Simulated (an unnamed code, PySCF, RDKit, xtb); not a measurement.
# Which structure has the formula C2AlO−?, part 2 of 2

Given the formula C2AlO− (charge -1) and nothing else, which arrangement of the atoms is the most stable in the gas at 298.15 K, and what are its properties?

xtb, the unnamed code and PySCF; isolated molecules. The steps go on from the part before.

## 13. Frequencies after a tight-binding relaxation (GFN2-xTB)

start.xyz reads:

```xyz
4
c063a
C      0.000000     0.000000    -0.801085
C      0.000000     0.000000     0.483605
Al     0.000000     0.000000     2.324368
O      0.000000     0.000000    -2.006888
```

Started as:

```
$ xtb start.xyz --gfn 2 --ohess tight --chrg -1
```

What it wrote, shortened:

```text
* xtb version 6.7.1
[...]
          :  # basis functions                  22          :
[...]
          :  # electrons                        18          :
[...]
          :  Hamiltonian                  GFN2-xTB          :
[...]
          :  net charge                         -1          :
          :  unpaired electrons                  0          :
[...]
   *** convergence criteria satisfied after 14 iterations ***
[...]
   *** GEOMETRY OPTIMIZATION CONVERGED AFTER 5 ITERATIONS ***
[...]
   *** convergence criteria satisfied after 3 iterations ***
[...]
         ::                     SUMMARY                     ::
         :::::::::::::::::::::::::::::::::::::::::::::::::::::
         :: total energy              -9.485722724257 Eh    ::
         :: gradient norm              0.000055910594 Eh/a0 ::
         :: HOMO-LUMO gap              2.770291708872 eV    ::
         ::.................................................::
         :: SCC energy                -9.619059183985 Eh    ::
         :: -> isotropic ES            0.173720011026 Eh    ::
         :: -> anisotropic ES          0.013639269947 Eh    ::
         :: -> anisotropic XC         -0.008764471164 Eh    ::
         :: -> dispersion             -0.002664094348 Eh    ::
         :: repulsion energy           0.133336459728 Eh    ::
         :: add. restraining           0.000000000000 Eh    ::
         :: total charge              -1.000000000000 e     ::
         :::::::::::::::::::::::::::::::::::::::::::::::::::::
[...]
         9        2.0000           -0.0977555              -2.6601 (HOMO)
        10                          0.0040509               0.1102 (LUMO)
[...]
     #   Z          covCN         q      C6AA      α(0)
     1   6 C        1.840     0.130    27.959     8.542
     2   6 C        1.827    -0.373    43.162    10.614
Molecule has the following symmetry elements: (Cinf) (sigma)
It seems to be the Cinfv point group
     3  13 Al       0.850    -0.173   410.177    52.803
     4   8 O        0.856    -0.585    25.744     6.803
[...]
          | TOTAL ENERGY               -9.485722724257 Eh   |
          | TOTAL ENTHALPY             -9.468269453203 Eh   |
          | TOTAL FREE ENERGY          -9.499579874629 Eh   |
          | GRADIENT NORM               0.000055921453 Eh/α |
[...]
```

## 14. Electronic excitations (TD-CAM-B3LYP/def2-SVPD)

An in-house driver calls PySCF's response routines at TD-CAM-B3LYP/def2-SVPD; it has no typed input.

What it wrote:

```text
coarse grid: 4888 points
cycle   1  E = -393.4017657489  dE =  4.556e-01  |g| = 7.610e-01  |ddm| = 6.000e+00
cycle   2  E = -393.2184634444  dE =  1.833e-01  |g| = 1.196e+00  |ddm| = 3.783e+00
cycle   3  E = -393.5401420996  dE = -3.217e-01  |g| = 2.120e-01  |ddm| = 1.318e+00
cycle   4  E = -393.5507734708  dE = -1.063e-02  |g| = 8.241e-02  |ddm| = 4.977e-01
cycle   5  E = -393.5524807425  dE = -1.707e-03  |g| = 1.122e-02  |ddm| = 5.732e-01
cycle   6  E = -393.5525242946  dE = -4.355e-05  |g| = 8.184e-03  |ddm| = 1.870e-01
cycle   7  E = -393.5525439049  dE = -1.961e-05  |g| = 1.015e-03  |ddm| = 7.090e-02
cycle   8  E = -393.5525446115  dE = -7.066e-07  |g| = 3.012e-04  |ddm| = 4.383e-02
final grid: 45520 points
cycle   9  E = -393.6218500787  dE = -6.572e-06  |g| = 2.029e-03  |ddm| = 1.135e-01
cycle  10  E = -393.6218487731  dE =  1.306e-06  |g| = 3.245e-03  |ddm| = 1.106e-02
cycle  11  E = -393.6218509835  dE = -2.210e-06  |g| = 3.409e-04  |ddm| = 3.792e-03
cycle  12  E = -393.6218510123  dE = -2.885e-08  |g| = 1.055e-04  |ddm| = 8.739e-04
cycle  13  E = -393.6218510157  dE = -3.373e-09  |g| = 2.459e-05  |ddm| = 5.465e-04
cycle  14  E = -393.6218510158  dE = -1.348e-10  |g| = 1.043e-05  |ddm| = 1.422e-04
converged SCF energy = -393.6218510158

Static polarisability (au): isotropic 94.061, principal 72.382 72.382 137.419

Singlet excitations
state   eV       nm        f      main configurations
  1   3.2570    380.7   0.00000   H-1->L 0.46, H->L+1 0.46
  2   3.3566    369.4   0.00000   H-1->L+1 0.47, H->L 0.47
  3   3.3566    369.4   0.00000   H->L+1 0.47, H-1->L 0.47
  4   3.9167    316.6   0.14263   H-2->L 0.95
  5   3.9167    316.6   0.14263   H-2->L+1 0.95
  6   4.5982    269.6   0.04730   H->L+2 0.78, H->L+3 0.18
  7   4.5982    269.6   0.04730   H-1->L+2 0.78, H-1->L+3 0.18
  8   4.6383    267.3   0.39240   H-2->L+2 0.58, H->L 0.20, H-1->L+1 0.20

Triplet excitations (Tamm-Dancoff, eV): 2.4465 2.4465 2.9376
```

The roots found:

| excited state | energy (eV) | strength |
| --- | --- | --- |
| 1 | 3.257 | 0.0000 |
| 2 | 3.357 | 0.0000 |
| 3 | 3.357 | 0.0000 |
| 4 | 3.917 | 0.1426 |
| 5 | 3.917 | 0.1426 |
| 6 | 4.598 | 0.0473 |
| 7 | 4.598 | 0.0473 |
| 8 | 4.638 | 0.3924 |

## 15. NMR shieldings (GIAO PBE0/pcSseg-1)

An in-house driver calls PySCF's response routines at GIAO PBE0/pcSseg-1; it has no typed input.

What it wrote:

```text
coarse grid: 4888 points
cycle   1  E = -393.3716743267  dE =  4.903e-01  |g| = 7.775e-01  |ddm| = 2.267e+00
cycle   2  E = -392.3066468529  dE =  1.065e+00  |g| = 1.919e+00  |ddm| = 2.541e+00
cycle   3  E = -393.4457444686  dE = -1.139e+00  |g| = 4.901e-01  |ddm| = 2.081e+00
cycle   4  E = -393.5176912472  dE = -7.195e-02  |g| = 1.781e-01  |ddm| = 5.663e-01
cycle   5  E = -393.5225305509  dE = -4.839e-03  |g| = 9.868e-02  |ddm| = 2.723e-01
cycle   6  E = -393.5255313631  dE = -3.001e-03  |g| = 2.583e-02  |ddm| = 1.036e-01
cycle   7  E = -393.5257032167  dE = -1.719e-04  |g| = 2.756e-03  |ddm| = 3.080e-02
cycle   8  E = -393.5257055259  dE = -2.309e-06  |g| = 5.194e-04  |ddm| = 4.837e-03
final grid: 45520 points
cycle   9  E = -393.5601483044  dE =  1.111e-05  |g| = 1.072e-02  |ddm| = 1.577e-02
cycle  10  E = -393.5600552441  dE =  9.306e-05  |g| = 2.392e-02  |ddm| = 2.598e-02
cycle  11  E = -393.5601690953  dE = -1.139e-04  |g| = 1.921e-03  |ddm| = 1.899e-02
cycle  12  E = -393.5601702475  dE = -1.152e-06  |g| = 2.241e-04  |ddm| = 1.777e-03
cycle  13  E = -393.5601702579  dE = -1.048e-08  |g| = 5.517e-05  |ddm| = 2.627e-04
cycle  14  E = -393.5601702586  dE = -6.158e-10  |g| = 2.235e-05  |ddm| = 7.615e-05
converged SCF energy = -393.5601702586

GIAO shielding tensors (ppm)
atom      isotropic    diamagn.    paramagn.     s11        s22        s33       span
  0 C       71.179     260.211    -189.032    -37.539    -37.539    288.615    326.154
  1 C      109.443     258.633    -149.190     19.471     19.471    289.387    269.916
  2 Al     320.705     796.584    -475.880     83.151     83.151    795.812    712.661
  3 O      221.903     405.264    -183.361    124.131    124.132    417.447    293.315
```

Isotropic shieldings, averaged over atoms that the bond graph makes equivalent (absolute, not shifts):

| atoms | shielding (ppm) |
| --- | --- |
| C1 | 71.2 |
| C2 | 109.4 |
| Al3 | 320.7 |
| O4 | 221.9 |

## 16. One electron fewer at the same geometry (PBE0/def2-TZVPD)

input.yaml reads:

```yaml
crystal:
  periodic: [false, false, false]
  atoms:
    - {symbol: C, position_ang: [0.000000, 0.000000, -0.801085]}
    - {symbol: C, position_ang: [0.000000, 0.000000, 0.483605]}
    - {symbol: Al, position_ang: [0.000000, 0.000000, 2.324368]}
    - {symbol: O, position_ang: [0.000000, 0.000000, -2.006888]}
basis:
  gaussian:
    orbitals: def2-TZVPD
magnetization:
  spin_polarized: true
  initial_magnetization: 1
hamiltonian:
  xc: {name: PBE0}
```

Started as:

```
$ dft run input.yaml --threads 2 --pin off --max-ram 4350MiB --events-out events.jsonl --progress --plain --runs-dir runs
```

What it wrote, shortened:

```text
Warning: RAYON_NUM_THREADS=2 ignored (pool sized by the plan → 2); use --threads N
[... 2 set-up lines as earlier in the session ...]
[...]
826 factors; their error is unknown
[...]
mean field -10708.67636967 eV, -393.5365979839 hartree, gradient 4.7e-6 eV, S^2 0.800238; 8 other end points of the search recorded, 0 dependent functions left out
reference -10708.67640185 eV, -393.5365991666 hartree; 17, 16 occupied and 140, 141 virtual orbitals, 826 factors
Total energy: -10708.67640185 eV, -393.5365991666 hartree
```

It took 2 min on 2 threads of AMD EPYC (Zen 3), shared host; peak memory 0.5 GiB.

Difference from the parent: 3.07 eV.

## 17. The triplet at the same geometry (PBE0/def2-TZVPD)

input.yaml: that of step 16 with these lines changed.

```diff
@@ -10,6 +10,7 @@
     orbitals: def2-TZVPD
+hamiltonian:
+  xc: {name: PBE0}
+total_charge: -1
 magnetization:
   spin_polarized: true
-  initial_magnetization: 1
-hamiltonian:
-  xc: {name: PBE0}
+  initial_magnetization: 2
```

Started as:

```
$ dft run input.yaml --threads 2 --pin off --max-ram 4350MiB --events-out events.jsonl --progress --plain --runs-dir runs
```

What it wrote:

```text
Warning: RAYON_NUM_THREADS=2 ignored (pool sized by the plan → 2); use --threads N
[... 2 set-up lines as earlier in the session ...]
  parameter a = 0.25
  parameter kappa = 0.804
  parameter beta = 0.06672455060314922
  exchange = (1 - a)*pbe_x(kappa = kappa, mu = beta*pi^2/3) + a*exact_x
  correlation = pbe_c(beta = beta)
826 factors; their error is unknown
mean field evaluation 1: about -10703.5789 eV, gradient 3.1e1 eV
mean field evaluation 2: about -10661.6294 eV, gradient 8.8e1 eV
mean field evaluation 4: about -10704.8372 eV, gradient 2.3e1 eV
mean field evaluation 8: about -10708.9473 eV, gradient 3.1e-1 eV
mean field evaluation 16: about -10708.9781 eV, gradient 1.1e-3 eV
mean field evaluation 32: about -10709.4444 eV, gradient 1.9e-2 eV
mean field evaluation 64: about -10709.3834 eV, gradient 2.5e0 eV
mean field -10709.44443487 eV, -393.5648238592 hartree, gradient 6.0e-6 eV, S^2 2.013156; 6 other end points of the search recorded, 0 dependent functions left out
reference -10709.44446903 eV, -393.5648251145 hartree; 18, 16 occupied and 139, 141 virtual orbitals, 826 factors
Total energy: -10709.44446903 eV, -393.5648251145 hartree
```

Run time: 79 s. Hardware: 2 threads of AMD EPYC (Zen 3), shared host; peak memory 0.47 GiB.

It lies 2.31 eV above the singlet.

## 18. Stability of the closed-shell solution (PBE0/def2-SVP)

run.py reads:

```python
from pyscf import gto, dft

mol = gto.Mole()
mol.atom = [
    ('C', (0.000000, 0.000000, -0.801085)),
    ('C', (0.000000, 0.000000, 0.483605)),
    ('Al', (0.000000, 0.000000, 2.324368)),
    ('O', (0.000000, 0.000000, -2.006888)),
]
mol.basis = 'def2-svp'
mol.max_memory = 3100
mol.spin = 0
mol.charge = -1
mol.verbose = 3
mol.build()

mf = dft.RKS(mol, xc='pbe0')
mf = mf.density_fit(auxbasis='def2-universal-jkfit')
mf.grids.level = 3
mf.max_cycle = 100
mf.kernel()
if not mf.converged:
    mf = mf.newton().run(mf.mo_coeff, mf.mo_occ)

energy = mf.e_tot
print(f'total energy: {energy:.8f} hartree')
mo_i, mo_e, stable_i, stable_e = mf.stability(internal=True, external=True, return_status=True)
print('stable: internal', stable_i, 'external', stable_e)
```

Started as:

```
$ OMP_NUM_THREADS=2 python run.py
```

What it wrote:

```text
converged SCF energy = -393.386017972896
total energy: -393.38601797 hartree
<class 'pyscf.df.df_jk.DFRKS'> wavefunction is stable in the internal stability analysis
<class 'pyscf.df.df_jk.DFRKS'> wavefunction is stable in the real -> complex stability analysis
<class 'pyscf.df.df_jk.DFRKS'> wavefunction is stable in the RHF/RKS -> UHF/UKS stability analysis
stable: internal True external True
```

## 19. Results

What follows sums up all 2 parts.

| quantity | value |
| --- | --- |
| lowest structure found | [O-]C#[C][Al], singlet, C∞v |
| next finalist | [C-]#[C][Al+][O-], singlet, 14.5 kcal/mol higher in G |
| share at equilibrium, among the finalists | 100.0 % |
| funnel | 17 starts, 10 minima at GFN2-xTB, 7 screening runs, 3 relaxed, 2 ranked |
| harmonic wavenumbers, lowest and highest (r2SCAN-D4/def2-SVPD) | 100 and 2134 cm⁻¹ |
| rotational constants, same geometry | 0.08027 cm⁻¹ |
| HOMO energy (PBE0/def2-TZVPD) | -1.32 eV |
| LUMO energy (PBE0/def2-TZVPD) | 3.06 eV |
| HOMO–LUMO gap (to an unbound level, set by the basis) (PBE0/def2-TZVPD) | 4.39 eV |
| lowest excitation (TD-CAM-B3LYP/def2-SVPD) | 3.26 eV (f = 0.000) |
| lowest triplet excitation, same level, Tamm-Dancoff | 2.45 eV |
| vertical detachment energy | 3.07 eV |
| vertical triplet less singlet | +2.31 eV |

In words: The search ends on `[O-]C#[C][Al]`. The margin of 14.5 kcal/mol over the next finalist is beyond the usual error of the last level; it says nothing of structures that weren't ranked. A large T1 diagnostic among the finalists warns that one reference determinant may not suffice. It concerns: the winner; the finalist [C-]#[C][Al+][O-] (singlet). In an anion, excitations above the detachment energy lie in the continuum and hang on the basis, so they needn't be bound states. Lowest found is not proven lowest: the search is finite, and each finalist counts with one conformer.

‡ marks the bonded skeleton alone, with all bonds drawn single: no Lewis structure was assigned that passes a check against the bond lengths.
